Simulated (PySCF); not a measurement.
# One shape, several levels: GaH5O4 (SMILES [OH][Ga-]([OH])([OH])[OH2+])

Wanted: a comparison of 4 runs (HF/3-21G, PBE/def2-SVP, MP2/def2-SVP, CCSD(T)/STO-3G) of GaH5O4. The job is set up through a Python script.

Program for the calculation: PySCF 2.14.0.

### Step 1. The structure to begin with

GaH5O4: 10 atoms, total charge 0, spin state singlet. SMILES: `[OH][Ga-]([OH])([OH])[OH2+]`. The coordinates come from a PBE0-D4/def2-TZVP relaxation. This is one conformer, not always the lowest.

Bond lengths: O1–Ga2 1.802 Å, Ga2–O3 1.812 Å, Ga2–O4 1.786 Å, Ga2–O5 2.105 Å, O1–H6 0.959 Å, O3–H7 0.958 Å, O4–H8 0.959 Å, O5–H9 0.969 Å, O5–H10 0.966 Å. Some angles: O1–Ga2–O3 117.8°, O1–Ga2–O4 117.7°, O1–Ga2–O5 92.6°, O3–Ga2–O4 120.8°, O3–Ga2–O5 87.3°, O4–Ga2–O5 109.1°, Ga2–O1–H6 113.3°, Ga2–O3–H7 114.1°, Ga2–O4–H8 112.9°, Ga2–O5–H9 97.4°.

### Step 2. Energy and gradient at HF/3-21G (run 1)

calc.py reads:

```python
# [OH][Ga-]([OH])([OH])[OH2+]
import pyscf.grad
from pyscf import gto, scf

molecule = gto.M(
    atom='''
O     -1.365500     0.839500     0.826800
Ga    -0.258700    -0.369600     0.077800
O      1.268400    -0.779000     0.963300
O     -0.951200    -1.497000    -1.122600
O      0.840900     1.117000    -0.929000
H     -2.290300     0.680000     0.631000
H      1.179800    -0.778100     1.917300
H     -0.379400    -2.244800    -1.305600
H      1.649800     1.053800    -0.399200
H      0.389200     1.926800    -0.656800
''',
    max_memory=1860,
    verbose=4,
    basis='3-21g',
)

hf = scf.RHF(molecule)
hf.conv_tol = 1e-10
hf.kernel()
if not hf.converged:
    hf = hf.newton().run(hf.mo_coeff, hf.mo_occ)

e_final = hf.e_tot
print('E = %.10f Eh' % e_final)
grad = hf.Gradients().kernel()
hf.analyze()
```

Command:

```
$ OMP_NUM_THREADS=1 python calc.py
```

What it wrote:

```text
PySCF version 2.14.0

[... 81 lines left out ...]
Nuclear Repulsion Energy =             426.097952645799353
[... 10 lines left out ...]
MO #5   energy= -42.2504824438245  occ= 2
[... 8 lines left out ...]
MO #14  energy= -1.43078479462335  occ= 2
[... 8 lines left out ...]
MO #23  energy= -0.782191949777664 occ= 2
[... 8 lines left out ...]
MO #32  energy= -0.454862435851889 occ= 2
[... 8 lines left out ...]
MO #41  energy= 0.368945043014645  occ= 0
[... 8 lines left out ...]
MO #50  energy= 1.32349548501061   occ= 0
[... 8 lines left out ...]
MO #59  energy= 1.93225617129409   occ= 0
[... 8 lines left out ...]
MO #68  energy= 3.2820329490495    occ= 0
[... 81 lines left out ...]
Dipole moment(X, Y, Z, Debye):  1.26954,  1.65705,  1.06335
```

Wall time 9.6 s (1 thread of Intel Xeon at 2.50GHz (Skylake/Cascade Lake), shared host); peak memory 0.14 GiB.

### Step 3. Energy and forces at PBE/def2-SVP (run 2)

mol.xyz reads:

```xyz
10
GaH5O4
O     -1.365500     0.839500     0.826800
Ga    -0.258700    -0.369600     0.077800
O      1.268400    -0.779000     0.963300
O     -0.951200    -1.497000    -1.122600
O      0.840900     1.117000    -0.929000
H     -2.290300     0.680000     0.631000
H      1.179800    -0.778100     1.917300
H     -0.379400    -2.244800    -1.305600
H      1.649800     1.053800    -0.399200
H      0.389200     1.926800    -0.656800
```

input.py reads:

```python
from pyscf import gto, dft

molecule = gto.M(
    atom='mol.xyz',
    basis='def2-svp',
    verbose=3,
    max_memory=1860,
)

mf = dft.RKS(molecule)
mf.xc = 'pbe'
mf.conv_tol = 1e-10
mf.grids.level = 5
mf.kernel()
if not mf.converged:
    mf = mf.newton().run(mf.mo_coeff, mf.mo_occ)

e_tot = mf.e_tot
print('E(%s) = %.9f' % ('PBE', e_tot))
grad = mf.nuc_grad_method().kernel()
mf.analyze()
```

Command:

```
$ OMP_NUM_THREADS=1 python input.py
```

What it wrote:

```text
converged SCF energy = -2227.76834809342
[... 10 lines left out ...]
MO #1   energy= -370.871436899972  occ= 2
[... 13 lines left out ...]
MO #15  energy= -0.859743149831792 occ= 2
[... 13 lines left out ...]
MO #29  energy= -0.293385966256242 occ= 2
[... 13 lines left out ...]
MO #43  energy= 0.154613249752234  occ= 0
[... 13 lines left out ...]
MO #57  energy= 0.715992997875031  occ= 0
[... 13 lines left out ...]
MO #71  energy= 1.27992597823642   occ= 0
[... 13 lines left out ...]
MO #85  energy= 2.02006112558644   occ= 0
[... 13 lines left out ...]
MO #99  energy= 2.83735605267864   occ= 0
[... 13 lines left out ...]
MO #113 energy= 3.67128176486898   occ= 0
[... 11 lines left out ...]
Dipole moment(X, Y, Z, Debye):  1.21501,  1.68754,  0.46185
```

Run time: 2.3 min. Hardware: 1 thread of Intel Xeon at 2.50GHz (Skylake/Cascade Lake), shared host; peak memory 1.1 GiB.

Run 3 isn't shown in full; the table further down has it.

### Step 4. The energy at CCSD(T)/STO-3G (run 4)

run.py reads:

```python
from pyscf import gto, cc

mol = gto.Mole()
mol.atom = '''
O       -1.365500       0.839500       0.826800
Ga      -0.258700      -0.369600       0.077800
O        1.268400      -0.779000       0.963300
O       -0.951200      -1.497000      -1.122600
O        0.840900       1.117000      -0.929000
H       -2.290300       0.680000       0.631000
H        1.179800      -0.778100       1.917300
H       -0.379400      -2.244800      -1.305600
H        1.649800       1.053800      -0.399200
H        0.389200       1.926800      -0.656800
'''
mol.max_memory = 1860
mol.basis = 'sto-3g'
mol.verbose = 4
mol.charge = 0
mol.build()

hf = mol.RHF()
hf.conv_tol = 1e-10
hf.kernel()
if not hf.converged:
    hf = hf.newton().run(hf.mo_coeff, hf.mo_occ)

mycc = cc.CCSD(hf, frozen=13)
mycc.kernel()
e_t = mycc.ccsd_t()
energy = mycc.e_tot + e_t
print('Final energy', energy)
hf.analyze()
```

Command:

```
$ OMP_NUM_THREADS=1 python run.py
```

What it wrote:

```text
PySCF version 2.14.0

[... 106 lines left out ...]
Final energy -2199.4354296373767
[... 9 lines left out ...]
MO #1   energy= -374.538501034793  occ= 2
[... 6 lines left out ...]
MO #8   energy= -20.1280475058271  occ= 2
[... 6 lines left out ...]
MO #15  energy= -1.18350043450631  occ= 2
[... 6 lines left out ...]
MO #22  energy= -0.506876470297821 occ= 2
[... 6 lines left out ...]
MO #29  energy= -0.324494557146768 occ= 2
[... 6 lines left out ...]
MO #36  energy= 0.379046160656455  occ= 0
[... 6 lines left out ...]
MO #43  energy= 0.793129454552421  occ= 0
[... 56 lines left out ...]
Dipole moment(X, Y, Z, Debye):  1.66420,  2.39461,  0.04835
```

It took 7.2 s on 1 thread of Intel Xeon at 2.50GHz (Skylake/Cascade Lake), shared host; peak memory 0.13 GiB.

### Step 5. Overview of the runs

```csv
run,level,integration grid,frozen core orbitals,energy (Eh),dipole moment (D) of the reference,HOMO energy (eV),LUMO energy (eV),wall time
1,HF/3-21G,–,–,-2214.702694,2.34,-11.96,3.58,9.6 s
2,PBE/def2-SVP,5,–,-2227.768348,2.13,-6.11,-0.81,2.3 min
3,MP2/def2-SVP,–,13,-2226.222094,2.18,-12.57,3.25,82 s
4,CCSD(T)/STO-3G,–,13,-2199.435430,2.92,-6.13,10.01,7.2 s
```

### Step 6. What came out

| quantity | value |
| --- | --- |
| run 4: total energy | -2199.43543 Eh |
| run 4: dipole moment (Hartree–Fock density) | 2.92 D |
| run 4: HOMO energy (Hartree–Fock orbitals) | -6.13 eV |
| run 4: LUMO energy (Hartree–Fock orbitals) | 10.01 eV |
| run 4: HOMO–LUMO gap (Hartree–Fock orbitals) | 16.14 eV |
| run 4: correlation energy (13 core orbitals frozen) | -254.3 mEh |
| run 4: (T) correction | -13.02 mEh |
| run 4: T1 diagnostic | 0.023 |

In words: In run 4 the basis is minimal, so the values are rough. All runs together took 3.9 min, the longest 2.3 min.
